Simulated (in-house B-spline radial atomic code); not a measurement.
**Cd⁹⁺: density, ELF and screening along the radius**

How do the shells of Cd⁹⁺ show in real space, and how much do the settings move them?

Program: in-house B-spline radial atomic code version 1. Level of theory: several methods, spin-polarised, as named in each step; spherical all-electron atom at the radial basis limit. These are calculated values, not measurements, unless marked.

### 1 What is computed

| Quantity | Value |
| --- | --- |
| element | cadmium (Z = 48) |
| charge | +9 |
| electrons | 39 |
| configuration | [Kr] 4d3 |
| nucleus | point (non-relativistic runs) or finite (X2C runs) |

Outer shells as boxes (Hund's rule):

[Kr] 4d3
```
[Kr] core
4d [↑ ][↑ ][↑ ][  ][  ]
```

Where spins are not typed, each open shell is filled with up spins first.

### 2 LDA (VWN5), non-rel.

The run's settings:

```ini
Z = 48
electrons = 39.0
configuration = [Kr] 4d3
hamiltonian = nr
method = lda,vwn
spin_polarised = True
```

Command:

```bash
> python run_scf.py task.json out
```

task.json lists these runs, among others, and the program works through them in turn.

Main fields of the result record, rounded:

```text
status: converged
scf [iteration, energy, orbital gradient]:
  - [1, -5425.03565322, 0.845]
  - [2, -5434.61986827, 0.5]
  - [3, -5437.48036845, 0.108]
  - [4, -5437.67464736, 0.0302]
  - [5, -5437.68535054, 0.0146]
  - [6, -5437.68856534, 0.00137]
  - [7, -5437.68858111, 2.2e-05]
  - [8, -5437.68858111, 1.49e-06]
  - [9, -5437.68858111, 2.97e-08]
energy [hartree]: {"total": -5437.68858111, "kinetic": 5434.75801503, "nuclear": -12701.4712498, "coulomb": 1968.96034948, "xc": -139.935695797}
orbitals [hartree, bohr; first row names the columns]:
  - ["name", "occ", "eps", "<r>", "<r^2>", "<1/r>", "r_max", "density_at_nucleus", "spin_orbit_zeta"]
  - ["1s up", 1.0, -947.90954, 0.031736, 0.0013472, 47.433, 0.021009, 34373.0, "-"]
  - ["1s down", 1.0, -947.90858, 0.031736, 0.0013472, 47.433, 0.021009, 34373.0, "-"]
  - ["2s up", 1.0, -143.3338, 0.13745, 0.02219, 10.807, 0.1166, 3556.7, "-"]
  - ["2s down", 1.0, -143.29717, 0.13744, 0.022187, 10.808, 0.11659, 3557.4, "-"]
  - ["2p up", 3.0, -134.13366, 0.1173, 0.016739, 10.817, 0.091294, "-", 4.3447]
  - ["2p down", 3.0, -134.10519, 0.11729, 0.016736, 10.818, 0.091286, "-", 4.3458]
  - ["3s up", 1.0, -31.709086, 0.37116, 0.15731, 3.8683, 0.33604, 672.87, "-"]
  - ["3s down", 1.0, -31.68358, 0.37097, 0.15712, 3.8696, 0.33606, 673.2, "-"]
  - ["3p up", 3.0, -27.972683, 0.36234, 0.1522, 3.7917, 0.32227, "-", 0.77335]
  - ["3p down", 3.0, -27.945516, 0.36214, 0.15199, 3.7929, 0.3223, "-", 0.77363]
  - ["3d up", 5.0, -21.051168, 0.33336, 0.13196, 3.6486, 0.26507, "-", 0.10255]
  - ["3d down", 5.0, -21.016001, 0.33316, 0.13175, 3.6494, 0.26519, "-", 0.10257]
  - ["4s up", 1.0, -9.4788583, 0.86272, 0.83695, 1.5971, 0.80344, 146.79, "-"]
  - ["4s down", 1.0, -9.3505742, 0.86252, 0.83696, 1.5984, 0.80229, 147.12, "-"]
  - ["4p up", 3.0, -8.2032835, 0.89882, 0.91404, 1.5114, 0.82838, "-", 0.15648]
  - ["4p down", 3.0, -8.0752424, 0.89914, 0.91527, 1.5118, 0.82724, "-", 0.15665]
  - ["4d up", 3.0, -6.0276169, 0.98926, 1.122, 1.3279, 0.88665, "-", 0.016848]
sum_r [bohr^k]: {"-1": 264.614, "1": 17.37722, "2": 13.22096}
density_at_nucleus [bohr^-3]: 77499.52
spin_density_at_nucleus [bohr^-3]: -1.46895
mass_velocity [hartree]: -429.3992
darwin [hartree]: 311.165
radius_at_0.001 [bohr]: 2.261
radius_enclosing_fraction [bohr]: {"0.5": 0.3279, "0.9": 1.012, "0.99": 1.571}
slater [hartree]:
  F0(4p up,4p up): 0.99857
  F2(4p up,4p up): 0.5284
  F0(4p up,4p down): 0.99843
  F2(4p up,4p down): 0.52805
  F0(4p up,4d up): 0.94984
  F2(4p up,4d up): 0.49202
  G1(4p up,4d up): 0.6255
  G3(4p up,4d up): 0.39213
  F0(4p down,4p down): 0.99829
  F2(4p down,4p down): 0.5277
  F0(4p down,4d up): 0.9497
  F2(4p down,4d up): 0.49168
  F0(4d up,4d up): 0.90856
  F2(4d up,4d up): 0.46884
  F4(4d up,4d up): 0.31512
```

It took 0.19 s on 1 thread, shared host.

radius_at_0.001 is where the density falls to 0.001 electrons per bohr³.

The record's radial tables, every 2nd point:

```
r (bohr)  4πr²n (1/bohr)      ELF  screened charge r·V (e)  reduced gradient s  4πr²(n↑−n↓)
 0.00417           11.35   0.9992                    46.91              0.4149   -0.0002150
 0.00613           20.34   0.9986                    46.41              0.4407   -0.0003852
 0.00900           33.34   0.9971                    45.70              0.4802   -0.0006326
  0.0132           48.23   0.9914                    44.71              0.5409   -0.0009221
  0.0194           58.80   0.9603                    43.38              0.6296    -0.001124
  0.0285           58.34   0.7596                    41.62              0.7160   -0.0006594
  0.0418           52.46   0.3537                    39.34              0.6090     0.004652
  0.0614           60.00   0.4295                    36.39              0.3078      0.04003
  0.0901           76.16   0.7366                    32.75              0.3459       0.1982
   0.132           66.47   0.5957                    28.62              0.5249       0.6258
   0.194           52.75   0.3236                    24.05              0.3158        1.122
   0.285           62.40   0.7197                    19.30              0.2895       0.7316
   0.419           38.57   0.6333                    15.33              0.6676    -0.008229
   0.615           16.88   0.2151                    12.38              0.4271        1.867
   0.903           15.83   0.8004                    10.12              0.4885        3.796
    1.33           4.885   0.5750                    9.147               1.415        1.757
    1.95          0.3085  0.03571                    9.005               5.149       0.1748
    2.86        0.002700  0.00010                    9.000               33.27     0.002200
```

### 3 PBE, non-rel.

The run's settings:

```ini
Z = 48
electrons = 39.0
configuration = [Kr] 4d3
hamiltonian = nr
method = pbe,pbe
spin_polarised = True
```

Main fields:

```text
status: converged
iterations: 9
energy [hartree]: {"total": -5442.4361151, "kinetic": 5440.50608704, "nuclear": -12707.6330074, "coulomb": 1969.4353032, "xc": -144.744497902}
orbitals [hartree, bohr; first row names the columns]:
  - ["name", "occ", "eps", "<r>"]
  - ["1s up", 1.0, -949.01164, 0.031708]
  - ["1s down", 1.0, -949.01162, 0.031708]
  - ["2s up", 1.0, -143.45578, 0.13733]
  - ["2s down", 1.0, -143.41818, 0.13732]
  - ["2p up", 3.0, -134.17321, 0.11725]
  - ["2p down", 3.0, -134.14546, 0.11724]
  - ["3s up", 1.0, -31.746227, 0.37047]
  - ["3s down", 1.0, -31.728544, 0.37033]
  - ["3p up", 3.0, -27.982848, 0.36188]
  - ["3p down", 3.0, -27.962309, 0.36172]
  - ["3d up", 5.0, -21.038611, 0.33314]
  - ["3d down", 5.0, -21.006397, 0.33302]
  - ["4s up", 1.0, -9.4923654, 0.86284]
  - ["4s down", 1.0, -9.3498756, 0.86229]
  - ["4p up", 3.0, -8.2098173, 0.89912]
  - ["4p down", 3.0, -8.0671119, 0.89925]
  - ["4d up", 3.0, -6.0268468, 0.98978]
sum_r [bohr^k]: {"-1": 264.7424, "1": 17.37347, "2": 13.21425}
```

It took 0.07 s on 1 thread, shared host.

The record's radial tables, every 4th point:

```
r (bohr)  4πr²n (1/bohr)      ELF  screened charge r·V (e)  reduced gradient s  4πr²(n↑−n↓)
 0.00417           11.38   0.9992                    46.91              0.4149   -0.0002441
 0.00900           33.41   0.9971                    45.70              0.4803   -0.0007158
  0.0194           58.86   0.9603                    43.38              0.6300    -0.001260
  0.0418           52.43   0.3529                    39.34              0.6093     0.004339
  0.0902           76.25   0.7376                    32.74              0.3463       0.1970
   0.194           52.68   0.3228                    24.05              0.3150        1.117
   0.419           38.56   0.6339                    15.33              0.6701     -0.01521
   0.903           15.90   0.8018                    10.12              0.4870        3.822
    1.95          0.3088  0.03543                    9.005               5.113       0.1749
```

### 4 Hartree-Fock, non-rel.

The run's settings:

```ini
Z = 48
electrons = 39.0
configuration = [Kr] 4d3
hamiltonian = nr
method = hf
spin_polarised = True
```

Main fields:

```text
status: converged
iterations: 9
energy [hartree]: {"total": -5441.01208391, "kinetic": 5441.01205268, "nuclear": -12707.7874116, "coulomb": 1968.44360809, "exact_exchange": -142.680333046}
orbitals [hartree, bohr; first row names the columns]:
  - ["name", "occ", "eps", "<r>"]
  - ["1s up", 1.0, -961.76292, 0.031704]
  - ["1s down", 1.0, -961.76221, 0.031703]
  - ["2s up", 1.0, -148.53032, 0.13711]
  - ["2s down", 1.0, -148.45893, 0.13709]
  - ["2p up", 3.0, -138.56955, 0.11732]
  - ["2p down", 3.0, -138.50083, 0.11728]
  - ["3s up", 1.0, -34.064086, 0.36816]
  - ["3s down", 1.0, -34.032261, 0.36785]
  - ["3p up", 3.0, -29.96095, 0.36011]
  - ["3p down", 3.0, -29.922357, 0.35976]
  - ["3d up", 5.0, -22.456105, 0.33248]
  - ["3d down", 5.0, -22.370026, 0.33267]
  - ["4s up", 1.0, -10.349286, 0.86478]
  - ["4s down", 1.0, -10.056845, 0.8644]
  - ["4p up", 3.0, -8.8422884, 0.90203]
  - ["4p down", 3.0, -8.4882479, 0.90371]
  - ["4d up", 3.0, -6.4162081, 0.99295]
sum_r [bohr^k]: {"-1": 264.7456, "1": 17.38802, "2": 13.24604}
```

Wall time 0.15 s (1 thread, shared host).

The record's radial tables, every 4th point:

```
r (bohr)  4πr²n (1/bohr)      ELF  screened charge r·V (e)  reduced gradient s  4πr²(n↑−n↓)
 0.00418           11.42   0.9992                    46.90              0.4147   -0.0002728
 0.00901           33.46   0.9971                    45.69              0.4801   -0.0007887
  0.0194           58.89   0.9606                    43.38              0.6300    -0.001280
  0.0419           52.37   0.3503                    39.33              0.6081     0.004936
  0.0903           76.33   0.7395                    32.73              0.3465       0.1970
   0.195           52.62   0.3226                    23.99              0.3088        1.122
   0.420           38.36   0.6329                    15.31              0.6764     -0.03978
   0.906           15.83   0.8056                    10.12              0.4880        3.831
    1.95          0.3080  0.03525                    9.005               5.170       0.1730
```

### 5 exchange-only LDA, non-rel.

The run's settings:

```ini
Z = 48
electrons = 39.0
configuration = [Kr] 4d3
hamiltonian = nr
method = lda,
spin_polarised = True
```

Main fields:

```text
status: converged
iterations: 9
energy [hartree]: {"total": -5433.69222013, "kinetic": 5433.69221812, "nuclear": -12699.6788884, "coulomb": 1968.19810895, "xc": -135.903658822}
orbitals [hartree, bohr; first row names the columns]:
  - ["name", "occ", "eps", "<r>"]
  - ["1s up", 1.0, -947.78209, 0.031736]
  - ["1s down", 1.0, -947.78125, 0.031736]
  - ["2s up", 1.0, -143.22932, 0.13745]
  - ["2s down", 1.0, -143.19154, 0.13745]
  - ["2p up", 3.0, -134.02701, 0.11731]
  - ["2p down", 3.0, -133.99776, 0.1173]
  - ["3s up", 1.0, -31.617433, 0.37123]
  - ["3s down", 1.0, -31.590064, 0.37101]
  - ["3p up", 3.0, -27.880705, 0.36243]
  - ["3p down", 3.0, -27.851601, 0.36219]
  - ["3d up", 5.0, -20.958657, 0.33347]
  - ["3d down", 5.0, -20.921351, 0.33323]
  - ["4s up", 1.0, -9.4102583, 0.86358]
  - ["4s down", 1.0, -9.2619633, 0.86283]
  - ["4p up", 3.0, -8.1359563, 0.90002]
  - ["4p down", 3.0, -7.9871115, 0.89965]
  - ["4d up", 3.0, -5.9636493, 0.99176]
sum_r [bohr^k]: {"-1": 264.5766, "1": 17.39248, "2": 13.25382}
```

Run time: 0.1 s. Hardware: 1 thread, shared host.

Fields along the radius, from the same record (one point in 4):

```
r (bohr)  4πr²n (1/bohr)      ELF  screened charge r·V (e)  reduced gradient s  4πr²(n↑−n↓)
 0.00418           11.40   0.9992                    46.90              0.4150   -0.0002731
 0.00901           33.38   0.9971                    45.70              0.4804   -0.0008037
  0.0194           58.80   0.9603                    43.38              0.6296    -0.001494
  0.0419           52.44   0.3524                    39.33              0.6073     0.003498
  0.0903           76.19   0.7373                    32.73              0.3468       0.1963
   0.195           52.77   0.3258                    24.00              0.3111        1.115
   0.420           38.34   0.6304                    15.31              0.6700    -0.007810
   0.905           15.77   0.8008                    10.12              0.4907        3.783
    1.95          0.3152  0.03664                    9.005               5.082       0.1798
```

### 6 BP86, non-rel.

The run's settings:

```ini
Z = 48
electrons = 39.0
configuration = [Kr] 4d3
hamiltonian = nr
method = b88,p86
spin_polarised = True
```

Main fields:

```text
status: converged
iterations: 9
energy [hartree]: {"total": -5443.42014267, "kinetic": 5441.48256571, "nuclear": -12708.8608835, "coulomb": 1969.70182081, "xc": -145.743645659}
orbitals [hartree, bohr; first row names the columns]:
  - ["name", "occ", "eps", "<r>"]
  - ["1s up", 1.0, -949.19022, 0.031706]
  - ["1s down", 1.0, -949.19012, 0.031706]
  - ["2s up", 1.0, -143.48152, 0.13732]
  - ["2s down", 1.0, -143.44443, 0.13731]
  - ["2p up", 3.0, -134.20086, 0.11724]
  - ["2p down", 3.0, -134.17331, 0.11723]
  - ["3s up", 1.0, -31.753094, 0.37049]
  - ["3s down", 1.0, -31.735054, 0.37034]
  - ["3p up", 3.0, -27.990054, 0.36188]
  - ["3p down", 3.0, -27.969326, 0.36173]
  - ["3d up", 5.0, -21.044514, 0.33314]
  - ["3d down", 5.0, -21.012625, 0.33302]
  - ["4s up", 1.0, -9.4930668, 0.86269]
  - ["4s down", 1.0, -9.356444, 0.8621]
  - ["4p up", 3.0, -8.2105829, 0.89887]
  - ["4p down", 3.0, -8.0736255, 0.89882]
  - ["4d up", 3.0, -6.0269598, 0.98859]
sum_r [bohr^k]: {"-1": 264.7679, "1": 17.36758, "2": 13.19916}
```

It took 0.1 s on 1 thread, shared host.

Fields along the radius, from the same record (one point in 4):

```
r (bohr)  4πr²n (1/bohr)      ELF  screened charge r·V (e)  reduced gradient s  4πr²(n↑−n↓)
 0.00417           11.38   0.9992                    46.91              0.4149   -0.0002351
 0.00900           33.41   0.9971                    45.70              0.4803   -0.0006902
  0.0194           58.87   0.9603                    43.38              0.6300    -0.001221
  0.0418           52.44   0.3529                    39.34              0.6092     0.004399
  0.0901           76.24   0.7372                    32.75              0.3459       0.1969
   0.194           52.68   0.3229                    24.05              0.3149        1.120
   0.419           38.55   0.6336                    15.32              0.6700     -0.01398
   0.902           15.91   0.8013                    10.12              0.4856        3.821
    1.94          0.3166  0.03685                    9.005               5.106       0.1782
```

### 7 Results

| run | total energy (hartree) | highest level (eV) | radius holding 50 / 90 / 99 % (bohr) | radius at n = 0.001 (bohr) | ELF minima on the full grid (bohr) |
| --- | --- | --- | --- | --- | --- |
| LDA (VWN5), non-rel. | -5437.6886 | -164.02 | 0.328 / 1.01 / 1.57 | 2.26 | 0.051, 0.19, 0.61 |
| PBE, non-rel. | -5442.4361 | -164.00 | 0.328 / 1.01 / 1.57 | 2.26 | 0.051, 0.19, 0.61 |
| Hartree-Fock, non-rel. | -5441.0121 | -174.59 | 0.328 / 1.01 / 1.57 | 2.26 | 0.051, 0.20, 0.62 |
| exchange-only LDA, non-rel. | -5433.6922 | -162.28 | 0.328 / 1.01 / 1.57 | 2.27 | 0.051, 0.20, 0.62 |
| BP86, non-rel. | -5443.4201 | -164.00 | 0.328 / 1.01 / 1.57 | 2.26 | 0.051, 0.19, 0.61 |

In the first run ELF has 3 minima on the grid, which mark the borders between shells. On the record's full grid the screened charge (r times the electrostatic potential) falls from 47.9 near the nucleus to 9.00 at 3.5 bohr; far out it tends to the net charge, 9. The grid is coarse (about 21 % a step), so the places of minima are rough.

Members of this set that are not shown: 2 used exact exchange with fractional occupations of an open shell, which is unsound here.
